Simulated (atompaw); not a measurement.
**Potentials for Mn that differ in a few settings**

One potential is built and tested. Then a few of its settings are changed, to learn what that costs or gains.

The numbers are computed with atompaw 4.2.0.5 (PBE, scalar-relativistic, spin-unpolarised reference atom).

4 further runs of the same task are left out: 4 set aside as unsound or not needed.

## (1) Starting point

Typed settings, in words:

```
element                 : manganese (Mn, Z = 25)
type                    : PAW
frozen core             : [Ne]
valence charge          : 15
reference configuration : 3s2 3p6 3d5 4s2 4p0
partial waves           : 3s (bound): rc 1.35 bohr; 4s (bound): rc 1.75 bohr; 3p (bound): rc 1.60 bohr; 4p (bound, empty): rc 1.75 bohr; 3d (bound): rc 1.35 bohr; 3d channel at 1 Ry: rc 1.35 bohr
local potential         : ultrasoft scheme with l = 3 at 0.5 Ry, radius 1.60 bohr
core correction         : smooth core density matched at 1.45 bohr
augmentation charge     : gaussian compensation charge, radius 1.30 bohr; PAW radius 1.75 bohr; waves and projectors: custom polynom2 7 10 vanderbiltortho
```

The outer shells as boxes (Hund's rule for the drawing; the calculation is spin-unpolarised):

```
[Ne] core
3s [↑↓]
3p [↑↓][↑↓][↑↓]
3d [↑ ][↑ ][↑ ][↑ ][↑ ]
4s [↑↓]
4p [  ][  ][  ]
```

The nodes and maxima of the atom's own shells, from an earlier all-electron run, set the scale for the radii.

All-electron outer shells of the reference configuration (PBE, scalar-relativistic, ld1.x):

```csv
shell,level (eV),outermost node (bohr),outermost maximum (bohr)
2s,-743.95,0.08,0.23
2p,-630.19,–,0.19
3s,-85.88,0.34,0.74
3p,-54.59,0.31,0.75
3d,-6.77,–,0.76
4s,-5.11,1.05,2.51
4p,-1.37,1.16,3.43
```

## (2) Generation of the first potential

File Mn.input:

```
Mn 25
GGA-PBE scalarrelativistic loggrid 1500 logderivrange -8 5 326
4 4 3 0 0 0
4 1 0
3 2 5
0 0 0
c
c
v
v
c
v
v
v
2
1.75 1.30 1.60 1.45
n
n
y
1
n
custom polynom2 7 10 vanderbiltortho gaussian
3 0.5 ultrasoft
1.35
1.75
1.60
1.75
1.35
1.35
PWSCFOUT
UPFDX 0.0125d0 UPFXMIN -7.d0 UPFZMESH 25.d0
END
```

Started as:

```
$ atompaw < Mn.input > Mn.log
```

The output, the file Mn (summary file):

```text
 Completed calculations for Mn (AE)

 Exchange-correlation type: GGA, Perdew-Burke-Ernzerhof

 Radial integration grid is logarithmic 
 r0 =   3.3078265E-04 h =   8.2695663E-03   n =      1500 rmax =   8.0000000E+01

 Scalar relativistic calculation

 AEatom converged in  43 iterations
   nz     =  25.00
   delta  =       6.907566811959E-16

 All Electron Orbital energies:         
  n  l      occupancy      energy
  1  0      2.0000000E+00 -4.7256315E+02
  2  0      2.0000000E+00 -5.4679200E+01
  3  0      2.0000000E+00 -6.3120229E+00
  4  0      2.0000000E+00 -3.7537475E-01
  2  1      6.0000000E+00 -4.6318020E+01
  3  1      6.0000000E+00 -4.0125296E+00
  4  1      0.0000000E+00 -1.0071864E-01
  3  2      5.0000000E+00 -4.9766622E-01

 Total energy
   Total                    :    -2316.59157171056540

 ---
 Completed calculations for Mn (SC)

 Exchange-correlation type: GGA, Perdew-Burke-Ernzerhof

 Radial integration grid is logarithmic 
 r0 =   3.3078265E-04 h =   8.2695663E-03   n =      1500 rmax =   8.0000000E+01

 Scalar relativistic calculation

 SCatom converged in   3 iterations
   nz     =  25.00
   delta  =       3.998263115172E-17

 Valence Electron Orbital energies:         
  n  l      occupancy      energy
   3  0      2.0000000E+00 -6.3120229E+00
   4  0      2.0000000E+00 -3.7537475E-01
   3  1      6.0000000E+00 -4.0125296E+00
   4  1      0.0000000E+00 -1.0071864E-01
   3  2      5.0000000E+00 -4.9766622E-01

 Total energy
   Total                    :    -2316.59157169902801
   Valence                  :     -285.83397662719699

 PAW parameters: 
       lmax =            2
         rc =    1.7529541984473285     
        irc =         1038
   rc_shape =    1.3015197973007313     
    rc_vloc =    1.6005051193834015     
    rc_core =    1.4613115703434025     
   Vloc: Non norm-conserving form with l= 3;e=   5.0000E-01
   Projector type: improved polynomial pseudization + Vanderbilt ortho.
   Gaussian compensation charge shape with gausstol =   1.0000E-04

 Number of basis functions     6
 No.   n  nodes  l      Energy         Cp coeff         Occ
  1    3    2    0   -0.6312023E+01  0.2577963E+01  0.2000000E+01
  2    4    3    0   -0.3753747E+00 -0.2136035E+00  0.2000000E+01
  3    3    1    1   -0.4012530E+01  0.1490974E+02  0.6000000E+01
  4    4    2    1   -0.1007186E+00 -0.6257930E+03  0.0000000E+00
  5    3    0    2   -0.4976662E+00 -0.7414491E+02  0.5000000E+01
  6  999    1    2    0.1000000E+01 -0.1600851E+02  0.0000000E+00

 Eigenvalues of overlap operator (in the basis of projectors):
    1        1.08656533E+00
    2        1.10940374E+00
    3        1.93708603E+00
    4        5.02301616E+02
    5        3.64518266E+04
    6        2.04733584E+06

 Orbital leakage outside PAW augmentation regions
   orb  is_core?  %out_of_sphere
   1 0    T          -0.00
   2 0    T           0.00
   3 0    F           1.29
   4 0    F          90.34
   2 1    T           0.00
   3 1    F           2.85
   4 1    F          97.15
   3 2    F          18.26

 Summary of PAW energies
   Total valence energy     :   -285.86693757594418
   Smooth energy            :    102.21007725819935
   One center               :   -388.07701483414354
   Smooth kinetic           :     33.32033839894530
   Vloc energy              :     10.36020298431316
   Smooth exch-corr         :     -9.67989526199973
   One-center xc            :    -94.16364624179975
```

Run time: 4.8 s. Hardware: 1 thread, shared host.

Partial waves on a coarse radial grid (AE all-electron, PS pseudo):

```
r (bohr)   3d AE   3d PS    3s AE   3s PS
   0.067  0.0224  0.0006   0.1274  0.1674
   0.135  0.1134  0.0046  -0.4802  0.3325
   0.202  0.2476  0.0145  -0.6360  0.4864
   0.269  0.3935  0.0316  -0.4210  0.6275
   0.337  0.5315  0.0568  -0.0366  0.7546
   0.404  0.6467  0.0892   0.3581  0.8613
   0.471  0.7380  0.1297   0.6935  0.9480
   0.538  0.8057  0.1789   0.9426  1.0135
   0.606  0.8519  0.2383   1.1056  1.0576
   0.673  0.8782  0.3051   1.1888  1.0794
   0.740  0.8888  0.3764   1.2111  1.0805
   0.808  0.8869  0.4479   1.1878  1.0621
   0.875  0.8756  0.5116   1.1339  1.0275
   0.942  0.8573  0.5657   1.0604  0.9793
   1.010  0.8338  0.6121   0.9750  0.9199
   1.077  0.8071  0.6533   0.8864  0.8539
   1.144  0.7784  0.6902   0.7979  0.7826
   1.212  0.7479  0.7143   0.7112  0.7065
   1.279  0.7174  0.7124   0.6308  0.6303
   1.346  0.6868  0.6867   0.5564  0.5564
   1.413  0.6565  0.6565   0.4885  0.4885
   1.481  0.6265  0.6265   0.4263  0.4263
   1.548  0.5977  0.5977   0.3716  0.3716
   1.615  0.5699  0.5699   0.3229  0.3229
   1.683  0.5427  0.5427   0.2793  0.2793
   1.750  0.5170  0.5170   0.2417  0.2417
```

## (3) Does it scatter like the atom?

Taken from the files of the generation run. The phase is arctan(r·u′/u) with u = r·R, unwrapped, with energies in Ry. A pole is an energy at which the radial function vanishes at the test radius. The pseudo phase is shifted by a multiple of π to meet the all-electron one at the reference energy. Levels narrower than the energy grid can be missing from the poles. The last column is the largest difference on the grid between −1 and +1 Ry.

| channel | radius (bohr) | reference (Ry) | poles AE | poles PS | window around the reference with phases within 0.05 rad (Ry) | largest difference near zero (rad) |
| --- | --- | --- | --- | --- | --- | --- |
| s | 1.75 | -0.38 | -6.05 | -6.05, 3.50 | below 0.8 | 0.053 |
| p | 1.75 | -0.10 | -3.61 | -3.61 | below 1.8 | 0.004 |
| d | 1.75 | -0.50 | 0.31 | 0.31 | the whole range | 0.000 |

Phases (rad) along the scan:

```
E (Ry)    s AE    s PS    p AE    p PS
 -8.00   1.290   1.283   1.337   1.336
 -7.52   1.246   1.238   1.325   1.324
 -7.04   1.133   1.122   1.310   1.308
 -6.56   0.041   0.016   1.290   1.288
 -6.08  -1.556  -1.557   1.262   1.260
 -5.60  -1.693  -1.696   1.218   1.216
 -5.12  -1.746  -1.750   1.132   1.129
 -4.64  -1.779  -1.784   0.856   0.851
 -4.16  -1.807  -1.812  -0.894  -0.895
 -3.68  -1.832  -1.838  -1.542  -1.543
 -3.20  -1.859  -1.864  -1.676  -1.677
 -2.72  -1.888  -1.893  -1.740  -1.742
 -2.24  -1.922  -1.926  -1.784  -1.786
 -1.76  -1.963  -1.966  -1.822  -1.823
 -1.28  -2.015  -2.017  -1.859  -1.860
 -0.80  -2.083  -2.084  -1.899  -1.899
 -0.32  -2.178  -2.178  -1.945  -1.946
  0.16  -2.317  -2.321  -2.003  -2.003
  0.64  -2.530  -2.555  -2.079  -2.080
  1.12  -2.858  -2.959  -2.184  -2.193
  1.60  -3.297  -3.536  -2.340  -2.373
  2.08  -3.718  -4.039  -2.584  -2.688
  2.56  -4.018  -4.356  -2.958  -3.222
  3.04  -4.211  -4.561  -3.422  -3.813
  3.52  -4.338  -4.720  -3.821  -4.201
  4.00  -4.426  -4.875  -4.088  -4.422
  4.48  -4.490  -5.068  -4.258  -4.561
  4.96  -4.538  -5.377  -4.370  -4.661
```

## (4) Plane-wave convergence, by spherical Bessel functions

A separate test, outside the generator: the pseudo-atom's Hamiltonian at the reference potential is diagonalised in spherical Bessel functions j_l(qr) that vanish at 20 bohr, with q² up to the cutoff.

All-electron valence levels (Ry): 3s -6.3120, 4s -0.3754, 3p -4.0125, 4p -0.1007, 3d -0.4977. The lowest levels of each channel (Ry) by cutoff; the last column sums, over occupied levels, occupation times the distance from the level at 400 Ry. A positive value at high cutoff is not a bound level.

| cutoff (Ry) | s #1 | s #2 | p #1 | p #2 | d #1 | f #1 | Σ f·Δε (mRy) |
| --- | --- | --- | --- | --- | --- | --- | --- |
| 8 | -5.4695 | -0.3350 | -0.4010 | 0.0205 | 0.0533 | 0.1097 | 26185.9 |
| 15 | -6.2506 | -0.3734 | -3.8121 | -0.0965 | -0.0429 | 0.1097 | 3599.1 |
| 25 | -6.3112 | -0.3754 | -4.0114 | -0.1007 | -0.4655 | 0.1097 | 165.3 |
| 40 | -6.3116 | -0.3754 | -4.0119 | -0.1007 | -0.4764 | 0.1097 | 107.0 |
| 55 | -6.3117 | -0.3754 | -4.0120 | -0.1007 | -0.4833 | 0.1097 | 71.7 |
| 90 | -6.3118 | -0.3754 | -4.0122 | -0.1007 | -0.4866 | 0.1097 | 54.0 |
| 120 | -6.3118 | -0.3754 | -4.0122 | -0.1007 | -0.4873 | 0.1097 | 50.0 |
| 180 | -6.3119 | -0.3754 | -4.0124 | -0.1007 | -0.4904 | 0.1097 | 33.1 |
| 260 | -6.3120 | -0.3754 | -4.0125 | -0.1007 | -0.4945 | 0.1097 | 12.4 |
| 300 | -6.3120 | -0.3754 | -4.0125 | -0.1007 | -0.4960 | 0.1097 | 4.7 |
| 400 | -6.3120 | -0.3754 | -4.0125 | -0.1007 | -0.4969 | 0.1097 | 0.0 |

The sum stays within 10 mRy from 300 Ry and within 1 mRy only somewhere over 300 Ry. The sum leaves out empty levels, which can need more. Ghost test: no level below the all-electron spectrum of its channel (s, p, d, f tested).

## (5) Changed: local potential vpsmatchnc scheme with l = 3 at 0.5 Ry, radius 1.60 bohr; augmentation …

In full, the change is: local potential vpsmatchnc scheme with l = 3 at 0.5 Ry, radius 1.60 bohr; augmentation gaussian compensation charge, radius 1.30 bohr; PAW radius 1.75 bohr; waves and projectors: custom polynom gramschmidtortho.

Edit Mn.input of step 2 so:

```diff
@@ -21,4 +21,4 @@
 n
-custom polynom2 7 10 vanderbiltortho gaussian
-3 0.5 ultrasoft
+custom polynom gramschmidtortho gaussian
+3 0.5 vpsmatchnc
 1.35
```

Started as:

```
$ atompaw < Mn.input > Mn.log
```

The output, the file Mn (summary file):

```text
 Completed calculations for Mn (AE)

 Exchange-correlation type: GGA, Perdew-Burke-Ernzerhof

 Radial integration grid is logarithmic 
 r0 =   3.3078265E-04 h =   8.2695663E-03   n =      1500 rmax =   8.0000000E+01

 Scalar relativistic calculation

 AEatom converged in  43 iterations
   nz     =  25.00
   delta  =       6.907566811959E-16

[... all-electron levels as in step 2 ...]

 Total energy
   Total                    :    -2316.59157171056540

 ---
 Completed calculations for Mn (SC)

 Exchange-correlation type: GGA, Perdew-Burke-Ernzerhof

 Radial integration grid is logarithmic 
 r0 =   3.3078265E-04 h =   8.2695663E-03   n =      1500 rmax =   8.0000000E+01

 Scalar relativistic calculation

 SCatom converged in   3 iterations
   nz     =  25.00
   delta  =       3.998263115172E-17

 Valence Electron Orbital energies:         
  n  l      occupancy      energy
   3  0      2.0000000E+00 -6.3120229E+00
   4  0      2.0000000E+00 -3.7537475E-01
   3  1      6.0000000E+00 -4.0125296E+00
   4  1      0.0000000E+00 -1.0071864E-01
   3  2      5.0000000E+00 -4.9766622E-01

 Total energy
   Total                    :    -2316.59157169902801
   Valence                  :     -285.83397662719699

 PAW parameters: 
       lmax =            2
         rc =    1.7529541984473285     
        irc =         1038
   rc_shape =    1.3015197973007313     
    rc_vloc =    1.6005051193834015     
    rc_core =    1.4613115703434025     
   Vloc: VPS match (norm-conservation) with l= 3;e=   5.0000E-01
   Projector type: polynomial pseudization + Gram-Schmidt ortho.
   Gaussian compensation charge shape with gausstol =   1.0000E-04

 Number of basis functions     6
 No.   n  nodes  l      Energy         Cp coeff         Occ
  1    3    2    0   -0.6312023E+01  0.1000000E+01  0.2000000E+01
  2    4    3    0   -0.3753747E+00  0.4373071E+00  0.2000000E+01
  3    3    1    1   -0.4012530E+01  0.1000000E+01  0.6000000E+01
  4    4    2    1   -0.1007186E+00  0.1365368E+02  0.0000000E+00
  5    3    0    2   -0.4976662E+00  0.1000000E+01  0.5000000E+01
  6  999    1    2    0.1000000E+01  0.2664098E-01  0.0000000E+00

 Eigenvalues of overlap operator (in the basis of projectors):
    1        5.65327468E-01
    2        1.39631495E+00
    3        2.42814997E+00
    4        1.25282091E+01
    5        7.01555510E+01
    6        2.23438432E+05

 Orbital leakage outside PAW augmentation regions
   orb  is_core?  %out_of_sphere
   1 0    T          -0.00
   2 0    T           0.00
   3 0    F           1.29
   4 0    F          90.34
   2 1    T           0.00
   3 1    F           2.85
   4 1    F          97.15
   3 2    F          18.26

 Summary of PAW energies
   Total valence energy     :   -285.83442672497540
   Smooth energy            :    124.43300500431261
   One center               :   -410.26743172928803
   Smooth kinetic           :     52.48312824605863
   Vloc energy              :     -4.18662078160996
   Smooth exch-corr         :    -14.41163002233268
   One-center xc            :    -89.43191148146681
```

Wall time 4.9 s (1 thread, shared host).

Compared with the first run, the loose cutoff goes from 300 Ry to 70 Ry, there is no bound ghost and the phase difference near zero goes from 0.05 to 0.01 rad.

## (6) Variant: local potential ultrasoft scheme with l = 3 at 0.5 Ry, radius 0.80 bohr; augmentation …

In full, the change is: local potential ultrasoft scheme with l = 3 at 0.5 Ry, radius 0.80 bohr; augmentation gaussian compensation charge, radius 1.30 bohr; PAW radius 1.75 bohr; waves and projectors: custom polynom gramschmidtortho.

Edit Mn.input of step 5 so:

```diff
@@ -15,3 +15,3 @@
 2
-1.75 1.30 1.60 1.45
+1.75 1.30 0.80 1.45
 n
@@ -22,3 +22,3 @@
 custom polynom gramschmidtortho gaussian
-3 0.5 vpsmatchnc
+3 0.5 ultrasoft
 1.35
```

Started as:

```
$ atompaw < Mn.input > Mn.log
```

What the program wrote to the file Mn (summary file):

```text
 Completed calculations for Mn (AE)

 Exchange-correlation type: GGA, Perdew-Burke-Ernzerhof

 Radial integration grid is logarithmic 
 r0 =   3.3078265E-04 h =   8.2695663E-03   n =      1500 rmax =   8.0000000E+01

 Scalar relativistic calculation

 AEatom converged in  43 iterations
   nz     =  25.00
   delta  =       6.907566811959E-16

[... all-electron levels as in step 2 ...]

 Total energy
   Total                    :    -2316.59157171056540

 ---
 Completed calculations for Mn (SC)

 Exchange-correlation type: GGA, Perdew-Burke-Ernzerhof

 Radial integration grid is logarithmic 
 r0 =   3.3078265E-04 h =   8.2695663E-03   n =      1500 rmax =   8.0000000E+01

 Scalar relativistic calculation

 SCatom converged in   3 iterations
   nz     =  25.00
   delta  =       3.998263115172E-17

 Valence Electron Orbital energies:         
  n  l      occupancy      energy
   3  0      2.0000000E+00 -6.3120229E+00
   4  0      2.0000000E+00 -3.7537475E-01
   3  1      6.0000000E+00 -4.0125296E+00
   4  1      0.0000000E+00 -1.0071864E-01
   3  2      5.0000000E+00 -4.9766622E-01

 Total energy
   Total                    :    -2316.59157169902801
   Valence                  :     -285.83397662719699

 PAW parameters: 
       lmax =            2
         rc =    1.7529541984473285     
        irc =         1038
   rc_shape =    1.3015197973007313     
    rc_vloc =   0.80552694595161067     
    rc_core =    1.4613115703434025     
   Vloc: Non norm-conserving form with l= 3;e=   5.0000E-01
   Projector type: polynomial pseudization + Gram-Schmidt ortho.
   Gaussian compensation charge shape with gausstol =   1.0000E-04

 Number of basis functions     6
 No.   n  nodes  l      Energy         Cp coeff         Occ
  1    3    2    0   -0.6312023E+01  0.1000000E+01  0.2000000E+01
  2    4    3    0   -0.3753747E+00  0.2978071E+00  0.2000000E+01
  3    3    1    1   -0.4012530E+01  0.1000000E+01  0.6000000E+01
  4    4    2    1   -0.1007186E+00  0.3638271E+01  0.0000000E+00
  5    3    0    2   -0.4976662E+00  0.1000000E+01  0.5000000E+01
  6  999    1    2    0.1000000E+01  0.5251263E-01  0.0000000E+00

 Eigenvalues of overlap operator (in the basis of projectors):
    1        5.61657958E-01
    2        1.26018833E+00
    3        1.41846606E+00
    4        5.73087444E+01
    5        1.47331897E+02
    6        8.21176195E+04

 Orbital leakage outside PAW augmentation regions
   orb  is_core?  %out_of_sphere
   1 0    T          -0.00
   2 0    T           0.00
   3 0    F           1.29
   4 0    F          90.34
   2 1    T           0.00
   3 1    F           2.85
   4 1    F          97.15
   3 2    F          18.26

 Summary of PAW energies
   Total valence energy     :   -285.83372654469065
   Smooth energy            :    111.98656810050957
   One center               :   -397.82029464520025
   Smooth kinetic           :     52.48312824605863
   Vloc energy              :    -16.63305768541301
   Smooth exch-corr         :    -14.41163002233268
   One-center xc            :    -89.43191148146681
```

It took 4.9 s on 1 thread, shared host.

Against the first potential, the loose cutoff goes from 300 Ry to 70 Ry, there is no bound ghost and the phase difference near zero goes from 0.05 to 0.01 rad.

## (7) All runs side by side

Cutoffs, loose and tight: the cutoffs (Ry, on a coarse ladder) from which the occupation-weighted sum of valence levels, in a spherical-Bessel basis at the reference potential, stays within 10 and 1 mRy of its value at 400 Ry; empty and scattering waves don't count. The number of plane waves in a given cell goes as the cutoff to the power 3/2; it is given for the loose cutoff, relative to the first potential. The phase difference is the largest within 1 Ry of zero, over the channels with partial waves.

| change | outcome | cutoff, loose | cutoff, tight | plane waves, relative | bound ghosts | phase difference near zero (rad) | lowest overlap eigenvalue (Bessel basis) |
| --- | --- | --- | --- | --- | --- | --- | --- |
| first potential | generated | 300 Ry | over 300 Ry | 1.00 | none | 0.053 | 0.787 |
| local potential vpsmatchnc scheme with l = 3 at 0.5 Ry, radius 1.60 bohr; augmentation gaussian compensation charge, radius 1.30 bohr; PAW radius 1.75 bohr; waves and projectors: custom polynom gramschmidtortho | generated | 70 Ry | 100 Ry | 0.11 | none | 0.007 | 0.656 |
| local potential ultrasoft scheme with l = 3 at 0.5 Ry, radius 0.80 bohr; augmentation gaussian compensation charge, radius 1.30 bohr; PAW radius 1.75 bohr; waves and projectors: custom polynom gramschmidtortho | generated | 70 Ry | 100 Ry | 0.11 | none | 0.013 | 0.666 |

2 of the potentials share the lowest cutoff, 70 Ry; the highest cutoff read, 300 Ry, costs 8.9 times the plane waves.

The first potential by itself. The potential is very hard: the looser tolerance needs 300 Ry. The tighter tolerance needs over 300 Ry, and converged work needs a cutoff nearer that. The slowest occupied level is 3d: taken alone it needs 300 Ry to come within 1 mRy, against 30 Ry for 3p. It is free of bound ghosts as far as tested. Of the channels read, s scatters worst near zero energy, by up to 0.05 rad.
